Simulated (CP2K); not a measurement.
Crystal: NiMoIrPdW.

```
Ni Mo Pd Ir W
1.0
     2.74008    0.00000    0.00000
     0.00000    2.74008    0.00000
     1.37004   -1.37004    9.71647
Ni Mo Pd Ir W
1 1 1 1 1
Direct
  0.19862 0.80138 0.60276
  0.60922 0.39078 0.78156
  0.79310 0.20690 0.41380
  0.39944 0.60056 0.20112
  0.99565 0.00435 0.00870
```

The cell was built by a generator and needn't be a form met in nature.

Base run:

```yaml
Program: CP2K 2026.2
Functional: PBEsol
Potentials_or_basis: GTH_POTENTIALS Ni GTH-PBE-q18, Pd GTH-PBE-q18, Ir GTH-PBE-q17, W GTH-PBE-q14; POTENTIAL_UZH Mo GTH-PBE-q14; TZVP-MOLOPT-SR-GTH, TZVP-MOLOPT-PBE-GTH basis
Density_cutoff: 13606 eV
k_mesh: 10 × 10 × 10
Occupations: fermi-dirac, width 0.05 eV
Spin: collinear spin, ferromagnetic start
Starting_moments: "[1.0, 1.0, 0.0, 0.6, 0.0] μB"
```

Its results: pressure -9.0 GPa; largest force 0.276 eV/Å.

Question: The run is repeated on the same cell with these changes: functional from PBEsol to RPBE. What comes out?

Answer: Pressure 3.4 GPa; largest force 0.115 eV/Å.

RPBE binds less tightly than PBEsol, so the same cell stands under more pressure.

Caveats: the potentials were made for another functional, which shifts forces and pressure; the basis of atomic orbitals isn't converged, which shifts pressures, moduli and gaps.

Wall times with 5 atoms in the input: PBEsol band structure, 4.4 min; RPBE band structure, 4.8 min. They ran on 5 MPI ranks of Intel Xeon 6975P-C (Granite Rapids). Launch command: `OMP_NUM_THREADS=1 mpirun -n 5 cp2k.psmp -i nimoirpdw_bands.inp -o nimoirpdw_bands.out`. Each time covers all that its run computed. The hosts were shared with other jobs.
